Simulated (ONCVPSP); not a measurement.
**Pseudopotential generation for actinium: ONCV, PBEsol**

Do these settings give a usable potential? It is generated, then checked for transferability, scattering, ghosts and hardness.

The numbers are computed with ONCVPSP 4.0.1 (PBEsol, scalar-relativistic, spin-unpolarised reference atom).

**1. Starting point**

Typed settings, in words:

* element: actinium (Ac, Z = 89)
* type: optimised norm-conserving Vanderbilt (ONCV)
* frozen core: [Xe] 4f14 5d10
* valence charge: 11
* reference configuration: 6s2 6p6 6d1 7s2
* partial waves: 6s+7s: rc 2.70 bohr, ncon 4, nbas 9, qcut 5 1/bohr, 2 projectors; 6p: rc 2.95 bohr, ncon 4, nbas 7, qcut 3.9 1/bohr, 2 projectors, debl 0.4 Ha; 6d: rc 3.05 bohr, ncon 4, nbas 8, qcut 3.7 1/bohr, 2 projectors, debl 3 Ha; f scattering state at 0.2 Ha: rc 2.90 bohr, ncon 3, nbas 8, qcut 4.4 1/bohr, 2 projectors, debl 0.8 Ha
* local potential: polynomial inside 2.40 bohr (lpopt 5, dvloc0 3 Ha)
* core correction: Teter function, fcfact 1.75, rcfact 1.2

The outer shells as boxes (Hund's rule for the drawing; the calculation is spin-unpolarised):

```
[Xe] core
4f [↑↓][↑↓][↑↓][↑↓][↑↓][↑↓][↑↓]
5d [↑↓][↑↓][↑↓][↑↓][↑↓]
6s [↑↓]
6p [↑↓][↑↓][↑↓]
6d [↑ ][  ][  ][  ][  ]
7s [↑↓]
```

An earlier all-electron run gives the scale for the radii.

All-electron outer shells of the reference configuration (PBEsol, scalar-relativistic, ld1.x):

```csv
shell,level (eV),outermost node (bohr),outermost maximum (bohr)
5d,-80.10,0.45,0.86
6s,-40.65,0.83,1.45
6p,-20.14,0.95,1.75
7s,-3.97,1.90,3.76
6d,-2.27,1.17,2.65
7p,-1.16,2.40,5.20
```

**2. Generation**

Ac.dat reads:

```
# ATOM AND REFERENCE CONFIGURATION
# atsym  z   nc   nv     iexc    psfile
  Ac 89.00   13    4  -116133      upf
#
#   n    l    f
    1    0    2.00
    2    0    2.00
    2    1    6.00
    3    0    2.00
    3    1    6.00
    3    2   10.00
    4    0    2.00
    4    1    6.00
    4    2   10.00
    4    3   14.00
    5    0    2.00
    5    1    6.00
    5    2   10.00
    6    0    2.00
    6    1    6.00
    6    2    1.00
    7    0    2.00
#
# PSEUDOPOTENTIAL AND OPTIMIZATION
# lmax
    3
#
#   l,   rc,      ep,       ncon, nbas, qcut
    0    2.70    0.00    4    9    5.00
    1    2.95    0.00    4    7    3.90
    2    3.05    0.00    4    8    3.70
    3    2.90    0.20    3    8    4.40
#
# LOCAL POTENTIAL
# lloc, lpopt,  rc(5),   dvloc0
    4    5    2.40    3.00
#
# VANDERBILT-KLEINMAN-BYLANDER PROJECTORs
# l, nproj, debl
    0    2    2.90
    1    2    0.40
    2    2    3.00
    3    2    0.80
#
# MODEL CORE CHARGE
# icmod, fcfact, rcfact
    3    1.75    1.20
#
# LOG DERIVATIVE ANALYSIS
# epsh1, epsh2, depsh
   -3.00    5.00    0.02
#
# OUTPUT GRID
# rlmax, drl
    6.00    0.01
#
# TEST CONFIGURATIONS
# ncnf
    4
# nvcnf
#   n    l    f
    4
    6    0    2.00
    6    1    6.00
    6    2    1.00
    7    0    1.00
#
    4
    6    0    2.00
    6    1    6.00
    6    2    1.00
    7    0    0.00
#
    4
    6    0    2.00
    6    1    6.00
    6    2    0.00
    7    0    0.00
#
    4
    6    0    2.00
    6    1    5.00
    6    2    1.00
    7    0    2.00
#
```

Command:

```sh
oncvpsp.x < Ac.dat > Ac.out
```

The output, Ac.out (without the consistency checks and plot data):

```text
ONCVPSP  (Optimized Norm-Conservinng Vanderbilt PSeudopotential)
scalar-relativistic version 4.0.1

#   n    l    f        energy (Ha)
    1    0    2.00    -3.9354695E+03
    2    0    2.00    -7.2652472E+02
    2    1    6.00    -6.0986953E+02
    3    0    2.00    -1.8116490E+02
    3    1    6.00    -1.4851409E+02
    3    2   10.00    -1.1880359E+02
    4    0    2.00    -4.5000076E+01
    4    1    6.00    -3.4325650E+01
    4    2   10.00    -2.3116362E+01
    4    3   14.00    -1.1053732E+01
    5    0    2.00    -9.6560919E+00
    5    1    6.00    -6.4333917E+00
    5    2   10.00    -2.9436261E+00
    6    0    2.00    -1.4937808E+00
    6    1    6.00    -7.4011725E-01
    6    2    1.00    -8.3420637E-02
    7    0    2.00    -1.4605582E-01

Reference configufation results
  iterations    23
  all-electron total energy (Ha)   -2.56974433D+04

Begin loop to  construct optimized pseudo wave functions
and semi-local pseudopoentials for all angular momenta

Calculating optimized projector #   1

 for l=   0

    Fraction of norm inside rc  0.969741
    Optimizing pswf for qcut=   5.00 a_B^-1,  ecut=  12.48 Ha
    Residual kinetic energy error=  2.86D-07 Ha

    Energy error per electron        Cutoff
         Ha          eV             Ha
         0.01000     0.27211        5.64
         0.00100     0.02721        7.90
         0.00010     0.00272        9.45
         0.00001     0.00027       10.73

Calculating optimized projector #   2

 for l=   0

    Fraction of norm inside rc  0.100045
    Optimizing pswf for qcut=   5.00 a_B^-1,  ecut=  12.48 Ha
    Residual kinetic energy error=  5.85D-07 Ha

    Energy error per electron        Cutoff
         Ha          eV             Ha
         0.01000     0.27211        4.57
         0.00100     0.02721        7.43
         0.00010     0.00272        9.36
         0.00001     0.00027       10.85

WARNING wellstate: negative energy specified for n= 7 l=  1
WARNING scattering state with energy  0.25000000
WARNING will be used for the first projector

   Wellstate for l =  1  n =  8
     eigenvalue =   0.2500
     asymptotic potential =   0.7500
     half-point radius = 10.7260

Calculating optimized projector #   1

 for l=   1

    Fraction of norm inside rc  0.917501
    Optimizing pswf for qcut=   3.90 a_B^-1,  ecut=   7.61 Ha
    Residual kinetic energy error=  1.05D-05 Ha

    Energy error per electron        Cutoff
         Ha          eV             Ha
         0.01000     0.27211        2.95
         0.00100     0.02721        3.80
         0.00010     0.00272        4.86
         0.00001     0.00027        7.79

Calculating optimized projector #   2

 for l=   1

    Fraction of norm inside rc  0.066647
    Optimizing pswf for qcut=   3.90 a_B^-1,  ecut=   7.61 Ha
    Residual kinetic energy error=  3.20D-05 Ha

    Energy error per electron        Cutoff
         Ha          eV             Ha
         0.01000     0.27211        2.41
         0.00100     0.02721        3.56
         0.00010     0.00272        6.18
         0.00001     0.00027       12.32

   Wellstate for l =  2  n =  9
     eigenvalue =   2.9166
     asymptotic potential =   3.4166
     half-point radius =  5.0282

Calculating optimized projector #   1

 for l=   2

    Fraction of norm inside rc  0.440479
    Optimizing pswf for qcut=   3.69 a_B^-1,  ecut=   6.82 Ha
    Residual kinetic energy error=  2.08D-06 Ha

    Energy error per electron        Cutoff
         Ha          eV             Ha
         0.01000     0.27211        2.66
         0.00100     0.02721        3.75
         0.00010     0.00272        4.76
         0.00001     0.00027        5.59

Calculating optimized projector #   2

 for l=   2

    Fraction of norm inside rc  0.216180
    Optimizing pswf for qcut=   3.69 a_B^-1,  ecut=   6.82 Ha
    Residual kinetic energy error=  1.46D-03 Ha

    Energy error per electron        Cutoff
         Ha          eV             Ha
         0.01000     0.27211        5.42
         0.00100     0.02721        6.87
         0.00010     0.00272       25.45
         0.00001     0.00027       33.12

WARNING wellstate: localized bound state found for n= 5 l= 3
WARNING this state with energy  0.00019188
WARNING will be used for the first projector

   Wellstate for l =  3  n =  7
     eigenvalue =   0.8002
     asymptotic potential =   1.3002
     half-point radius =  7.0160

Calculating optimized projector #   1

 for l=   3

    Fraction of norm inside rc  0.789431
    Optimizing pswf for qcut=   4.40 a_B^-1,  ecut=   9.70 Ha
    Residual kinetic energy error=  1.45D-03 Ha

    Energy error per electron        Cutoff
         Ha          eV             Ha
         0.01000     0.27211        8.34
         0.00100     0.02721       11.21
         0.00010     0.00272       64.93

Calculating optimized projector #   2

 for l=   3

    Fraction of norm inside rc  0.159104
    Optimizing pswf for qcut=   4.40 a_B^-1,  ecut=   9.70 Ha
    Residual kinetic energy error=  6.18D-03 Ha

    Energy error per electron        Cutoff
         Ha          eV             Ha
         0.01000     0.27211        9.24
         0.00100     0.02721       20.94
         0.00010     0.00272       44.56
         0.00001     0.00027       80.65

Construct Vanderbilt / Kleinmman-Bylander projectors

B matrix Hermiticity error, ll=   0
   1   2    1.1211E-04

  Orthonormal projector coefficients  7.0109E+00 -1.1771E+00

B matrix Hermiticity error, ll=   1
   1   2   -5.5317E-05

  Orthonormal projector coefficients -8.5154E-01  3.6889E-01

B matrix Hermiticity error, ll=   2
   1   2    1.1147E-04

  Orthonormal projector coefficients  4.9324E-01 -4.3543E-01

B matrix Hermiticity error, ll=   3
   1   2   -6.5663E-05

  Orthonormal projector coefficients -3.8835E+00 -1.5982E+00

Model core correction analysis
  based on d2Exc/dn_idn_j

d2excae - all-electron derivatives

   -2.311554D-02   -1.861756D-02   -4.881990D-03   -1.620801D-03
   -1.861753D-02   -2.023226D-02   -9.508266D-03   -3.407742D-03
   -4.881951D-03   -9.508121D-03   -1.632200D-02   -1.605759D-02
   -1.620743D-03   -3.407307D-03   -1.605302D-02   -2.179172D-02

d2excps - pseudofunction derivatives with no core correction

   -3.582147D-02   -2.522414D-02   -6.203465D-03   -2.900791D-03
   -2.522533D-02   -2.316046D-02   -1.005509D-02   -4.097065D-03
   -6.203682D-03   -1.005492D-02   -1.633985D-02   -1.612193D-02
   -2.901177D-03   -4.096662D-03   -1.611737D-02   -2.190311D-02

rms 2nd derivative error    4.074811E-03

rmatch, rhocmatch    1.4066    2.4397

Teter function model core charge with specified parameters

d2excps - pseudofunction derivatives with core correction

   -2.958613D-02   -2.237516D-02   -5.914846D-03   -2.305880D-03
   -2.237554D-02   -2.163799D-02   -9.913059D-03   -3.837635D-03
   -5.914934D-03   -9.912896D-03   -1.634485D-02   -1.609869D-02
   -2.305905D-03   -3.837202D-03   -1.609413D-02   -2.184557D-02

rms 2nd derivative error    2.177492E-03

Pseudoatom total energy  -30.059788

Diagnostic tests using Vanderbilt-Kleinman-Bylander pseudopotentials
  1 or more projectors used as specified by nproj input data

   l    rcore       rmatch      e in        delta e   norm test  slope test

   0   2.7000004   2.7819783  -1.4937808   0.0000009   1.0001279   1.0001205
   0   2.7000004   2.7819783  -0.1460558   0.0000008   1.0000190   1.0000156

   1   2.9534767   3.0431506  -0.7401172   0.0000001   1.0000858   1.0000870
   1   2.9534767   3.0431506   0.2500000   0.0000040   1.0001171   1.0001171

   2   3.0614095   3.1543605  -0.0834206   0.0000003   1.0000151   1.0000174
   2   3.0614095   3.1543605   2.9165794   0.0000119   1.0001038   1.0001038

   3   2.9009457   2.9890247   0.0001919  -0.0001229   0.9996147   0.9996147
   3   2.9009457   2.9890247   0.8001919  -0.0004426   1.0004553   1.0004553

 Testing for bound ghosts
   n   l    E NL Schr. Eq   E Basis Diag.   E Cutoff

   1   0       -1.493780       -1.493779     48.23
   2   0       -0.146055       -0.136954     48.23

   2   1       -0.740117       -0.740113     25.70

   3   2       -0.083420       -0.081475     36.67

 Testing for highly-localized positive-energy ghosts
       l    <radius>/rc     E Basis Diag.   E Cutoff

       0        0.717219       12.731871     48.23  WARNING - GHOST(+)

Test configuration 0

   n   l     f        eae           eps        diff
   1   0  2.0000-3935.46954527
   2   0  2.0000 -726.52471717
   2   1  6.0000 -609.86952548
   3   0  2.0000 -181.16489511
   3   1  6.0000 -148.51408653
   3   2 10.0000 -118.80358663
   4   0  2.0000  -45.00007590
   4   1  6.0000  -34.32564960
   4   2 10.0000  -23.11636200
   4   3 14.0000  -11.05373150
   5   0  2.0000   -9.65609187
   5   1  6.0000   -6.43339171
   5   2 10.0000   -2.94362608
   6   0  2.0000   -1.49378079   -1.49377988    9.05D-07
   6   1  6.0000   -0.74011725   -0.74011716    9.19D-08
   6   2  1.0000   -0.08342064   -0.08342037    2.65D-07
   7   0  2.0000   -0.14605582   -0.14605504    7.82D-07

    Total energies and differences
      AE_ref= -2.56974433D+04  AE_tst= -2.56974433D+04  dif=  0.00D+00
      PS_ref= -3.00597877D+01  PS_tst= -3.00597877D+01  dif=  0.00D+00
      PSP excitation error=  0.00D+00

Test configuration 1

   n   l     f        eae           eps        diff
   1   0  2.0000-3935.68504656
   2   0  2.0000 -726.73965718
   2   1  6.0000 -610.08446339
   3   0  2.0000 -181.37986086
   3   1  6.0000 -148.72905089
   3   2 10.0000 -119.01851887
   4   0  2.0000  -45.21501683
   4   1  6.0000  -34.54057355
   4   2 10.0000  -23.33126348
   4   3 14.0000  -11.26863159
   5   0  2.0000   -9.87072812
   5   1  6.0000   -6.64789949
   5   2 10.0000   -3.15780816
   6   0  2.0000   -1.70698800   -1.70757576   -5.88D-04
   6   1  6.0000   -0.95213444   -0.95223117   -9.67D-05
   6   2  1.0000   -0.27475934   -0.27464493    1.14D-04
   7   0  1.0000   -0.32005255   -0.32012208   -6.95D-05

    Total energies and differences
      AE_ref= -2.56974433D+04  AE_tst= -2.56972118D+04  dif=  2.31D-01
      PS_ref= -3.00597877D+01  PS_tst= -2.98282593D+01  dif=  2.32D-01
      PSP excitation error= -9.52D-05

Test configuration 2

   n   l     f        eae           eps        diff
   1   0  2.0000-3935.93592602
   2   0  2.0000 -726.98979109
   2   1  6.0000 -610.33458763
   3   0  2.0000 -181.62997802
   3   1  6.0000 -148.97916289
   3   2 10.0000 -119.26859974
   4   0  2.0000  -45.46502090
   4   1  6.0000  -34.79054155
   4   2 10.0000  -23.58119312
   4   3 14.0000  -11.51855450
   5   0  2.0000  -10.12007483
   5   1  6.0000   -6.89698598
   5   2 10.0000   -3.40630549
   6   0  2.0000   -1.95325664   -1.95463474   -1.38D-03
   6   1  6.0000   -1.19506475   -1.19529772   -2.33D-04
   6   2  1.0000   -0.48996283   -0.48965926    3.04D-04

    Total energies and differences
      AE_ref= -2.56974433D+04  AE_tst= -2.56967988D+04  dif=  6.44D-01
      PS_ref= -3.00597877D+01  PS_tst= -2.94150273D+01  dif=  6.45D-01
      PSP excitation error= -3.27D-04

Test configuration 3

psatom: WARNING lschvkbb convergence error n,l,iter=   3   2   4
ea(ii),et,emin,emax -9.015182E-02 -9.916700E-02 -9.916700E-02 -9.916700E-02
run_config: WARNING for fully non-local PS atom, stg. 1
 WARNING no output for configuration 4

Test configuration 4

   n   l     f        eae           eps        diff
   1   0  2.0000-3935.85105532
   2   0  2.0000 -726.90271790
   2   1  6.0000 -610.24778130
   3   0  2.0000 -181.54142593
   3   1  6.0000 -148.89062315
   3   2 10.0000 -119.18006783
   4   0  2.0000  -45.37539610
   4   1  6.0000  -34.70080430
   4   2 10.0000  -23.49134131
   4   3 14.0000  -11.42860428
   5   0  2.0000  -10.02761657
   5   1  6.0000   -6.80383501
   5   2 10.0000   -3.31103099
   6   0  2.0000   -1.83506692   -1.83961078   -4.54D-03
   6   1  5.0000   -1.05985883   -1.06325847   -3.40D-03
   6   2  1.0000   -0.33895149   -0.33864492    3.07D-04
   7   0  2.0000   -0.36371381   -0.36383757   -1.24D-04

    Total energies and differences
      AE_ref= -2.56974433D+04  AE_tst= -2.56965484D+04  dif=  8.95D-01
      PS_ref= -3.00597877D+01  PS_tst= -2.91626045D+01  dif=  8.97D-01
      PSP excitation error= -2.32D-03
```

It took 7.8 s on 1 thread of AMD EPYC 9R14, shared host.

The projector energies used in the p channel were -0.740, 0.250 Ha; the program set a typed value aside. The projector energies used in the f channel were 0.000, 0.800 Ha; the program set a typed value aside.

Partial waves on a coarse radial grid (AE all-electron, PS pseudo):

| r (bohr) | 6d AE | 6d PS | 6s AE | 6s PS |
| --- | --- | --- | --- | --- |
| 0.152 | -0.0229 | 0.0006 | -0.1215 | 0.0873 |
| 0.305 | 0.1532 | 0.0049 | 0.2980 | 0.1823 |
| 0.458 | -0.0271 | 0.0161 | -0.3282 | 0.2888 |
| 0.610 | -0.2040 | 0.0364 | -0.5173 | 0.4054 |
| 0.762 | -0.2529 | 0.0668 | -0.2140 | 0.5272 |
| 0.915 | -0.1971 | 0.1076 | 0.2346 | 0.6453 |
| 1.068 | -0.0861 | 0.1574 | 0.6086 | 0.7470 |
| 1.220 | 0.0413 | 0.2136 | 0.8407 | 0.8208 |
| 1.372 | 0.1644 | 0.2733 | 0.9439 | 0.8600 |
| 1.525 | 0.2734 | 0.3336 | 0.9515 | 0.8617 |
| 1.678 | 0.3635 | 0.3909 | 0.8973 | 0.8280 |
| 1.830 | 0.4341 | 0.4420 | 0.8098 | 0.7663 |
| 1.982 | 0.4872 | 0.4855 | 0.7082 | 0.6857 |
| 2.135 | 0.5252 | 0.5204 | 0.6044 | 0.5952 |
| 2.288 | 0.5502 | 0.5458 | 0.5067 | 0.5040 |
| 2.440 | 0.5646 | 0.5618 | 0.4195 | 0.4190 |
| 2.592 | 0.5706 | 0.5694 | 0.3436 | 0.3435 |
| 2.745 | 0.5702 | 0.5699 | 0.2786 | 0.2786 |
| 2.898 | 0.5647 | 0.5646 | 0.2244 | 0.2243 |
| 3.050 | 0.5555 | 0.5554 | 0.1799 | 0.1799 |
| 3.202 | 0.5435 | 0.5434 | 0.1437 | 0.1437 |
| 3.355 | 0.5293 | 0.5293 | 0.1141 | 0.1141 |
| 3.508 | 0.5136 | 0.5136 | 0.0903 | 0.0903 |
| 3.660 | 0.4970 | 0.4970 | 0.0714 | 0.0714 |
| 3.812 | 0.4796 | 0.4796 | 0.0564 | 0.0564 |
| 3.965 | 0.4617 | 0.4617 | 0.0443 | 0.0443 |

Densities times 4π (e/bohr³); a dash where the program caps the true core:

| r (bohr) | pseudo valence | true core | model core |
| --- | --- | --- | --- |
| 0.152 | 0.7886 | – | 4.161 |
| 0.458 | 1.394 | – | 3.377 |
| 0.762 | 2.198 | – | 2.212 |
| 1.068 | 2.647 | – | 1.139 |
| 1.372 | 2.466 | 2.945 | 0.449 |
| 1.678 | 1.856 | 0.5528 | 0.1246 |
| 1.982 | 1.196 | 0.1039 | 0.0212 |
| 2.288 | 0.6971 | 0.01942 | 0.001298 |
| 2.592 | 0.3942 | 0.003699 | 1.723e-05 |
| 2.898 | 0.2301 | 0.0007039 | 7.951e-05 |
| 3.202 | 0.1459 | 0.000137 | 9.088e-06 |
| 3.508 | 0.09944 | 2.664e-05 | 1.905e-06 |
| 3.812 | 0.07139 | 5.307e-06 | 3.369e-06 |

**3. Transferability, from the output's test configurations**

1 test gave no usable energy difference (6s2 6p6 6d0 7s0).

Energies count from the reference configuration 6s2 6p6 6d1 7s2; the error is all-electron less pseudo.

```csv
valence configuration,charge,ΔE all-electron (eV),error AE − PS (meV)
6s2 6p6 6d1 7s1,+1,6.298,-2.6
6s2 6p6 6d1 7s0,+2,17.536,-8.9
6s2 6p5 6d1 7s2,+1,24.350,-63
```

**4. Logarithmic derivatives**

Taken from the files of the generation run. The phase is arctan(r·R′/R) of the radial function R, unwrapped, with energies in Ha. A pole is an energy at which the radial function vanishes at the test radius. The pseudo phase is shifted by a multiple of π to meet the all-electron one at the reference energy. Levels narrower than the energy grid can be missing from the poles. The last column is the largest difference on the grid between −0.5 and +0.5 Ha.

| channel | radius (bohr) | reference (Ha) | poles AE | poles PS | window around the reference with phases within 0.05 rad (Ha) | largest difference near zero (rad) |
| --- | --- | --- | --- | --- | --- | --- |
| s | 2.73 | -0.15 | -1.37, 2.27 | -1.37, 2.27 | the whole range | 0.000 |
| p | 2.99 | -0.74 | -0.55, 2.46 | -0.55, 2.38 | below 3.2 | 0.000 |
| d | 3.10 | -0.08 | -2.94, 0.49, 3.45 | 0.49, 3.44 | -2.9 to 1.5 | 0.002 |
| f | 2.94 | 0.00 | 0.14, 2.29 | 0.14, 2.51 | below 2.7 | 0.002 |

Phases (rad) along the scan:

| E (Ha) | f AE | f PS | p AE | p PS |
| --- | --- | --- | --- | --- |
| -2.98 | 1.414 | 1.414 | 1.393 | 1.393 |
| -2.54 | 1.399 | 1.399 | 1.370 | 1.370 |
| -2.10 | 1.380 | 1.380 | 1.334 | 1.334 |
| -1.66 | 1.353 | 1.354 | 1.267 | 1.267 |
| -1.22 | 1.311 | 1.312 | 1.052 | 1.052 |
| -0.78 | 1.232 | 1.233 | -1.198 | -1.198 |
| -0.34 | 0.957 | 0.959 | -1.701 | -1.701 |
| 0.10 | -1.494 | -1.493 | -1.937 | -1.937 |
| 0.54 | -2.067 | -2.066 | -2.725 | -2.726 |
| 0.98 | -3.715 | -3.714 | -4.211 | -4.214 |
| 1.42 | -4.453 | -4.444 | -4.519 | -4.523 |
| 1.86 | -4.624 | -4.608 | -4.629 | -4.634 |
| 2.30 | -4.715 | -4.686 | -4.693 | -4.701 |
| 2.74 | -4.795 | -4.739 | -4.744 | -4.760 |
| 3.18 | -4.921 | -4.785 | -4.799 | -4.842 |
| 3.62 | -5.450 | -4.837 | -4.885 | -5.080 |
| 4.06 | -7.386 | -4.907 | -5.124 | -7.203 |
| 4.50 | -7.676 | -5.035 | -6.811 | -7.684 |
| 4.94 | -7.764 | -5.388 | -7.579 | -7.781 |

**5. Convergence and ghost test**

From the same output: the cutoffs (Ha) at which the residual kinetic energy of the hardest occupied pseudo-wave falls to 1 and 0.1 mHa per electron are 7.9 Ha and 9.4 Ha.

The program's own ghost test: no bound ghost flagged; GHOST(+) flagged for s at 346.5 eV.

Cutoff (Ha) at which the first wave of each channel reaches a given error (Ha per electron):

| error | s | p | d | f |
| --- | --- | --- | --- | --- |
| 1.0e-02 | 5.6 | 3.0 | 2.7 | 8.3 |
| 3.2e-03 | 6.8 | 3.4 | 3.3 | 9.3 |
| 1.0e-03 | 7.9 | 3.8 | 3.8 | 11.2 |
| 3.2e-04 | 8.7 | 4.2 | 4.3 | 33.0 |
| 1.0e-04 | 9.5 | 4.9 | 4.8 | 64.9 |

**6. What came out**

| quantity | value |
| --- | --- |
| cutoffs for 1 and 0.1 mHa per electron, occupied waves | 7.9 Ha and 9.4 Ha |
| bound ghosts | none found |
| GHOST(+) flags | s at 346 eV |
| largest test error (AE − PS) | -63 meV, for 6s2 6p5 6d1 7s2 (1 test unsolved) |
| largest phase difference near zero energy, channels read | 0.002 rad |
| rms error of d²Exc/dn², without and with the model core | 4.07 and 2.18 mHa |
| projector energies reset by the program | p: -0.740, 0.250 Ha; f: 0.000, 0.800 Ha |

By total energies transferability is fair where solved: the largest error is 63 meV on 24.4 eV, for 6s2 6p5 6d1 7s2. Of the tests 1 gave no usable energy difference, which is a warning in itself. By its cutoff, 7.9 Ha for the looser tolerance, it is soft on the atom at that tolerance. That counts occupied waves only; other projectors can need more. No bound ghost shows below the valence levels. Near zero energy the phases of the channels with partial waves agree within 0.002 rad. The program also flags highly localised states, GHOST(+) (s). All of this concerns the isolated atom, not yet a solid.
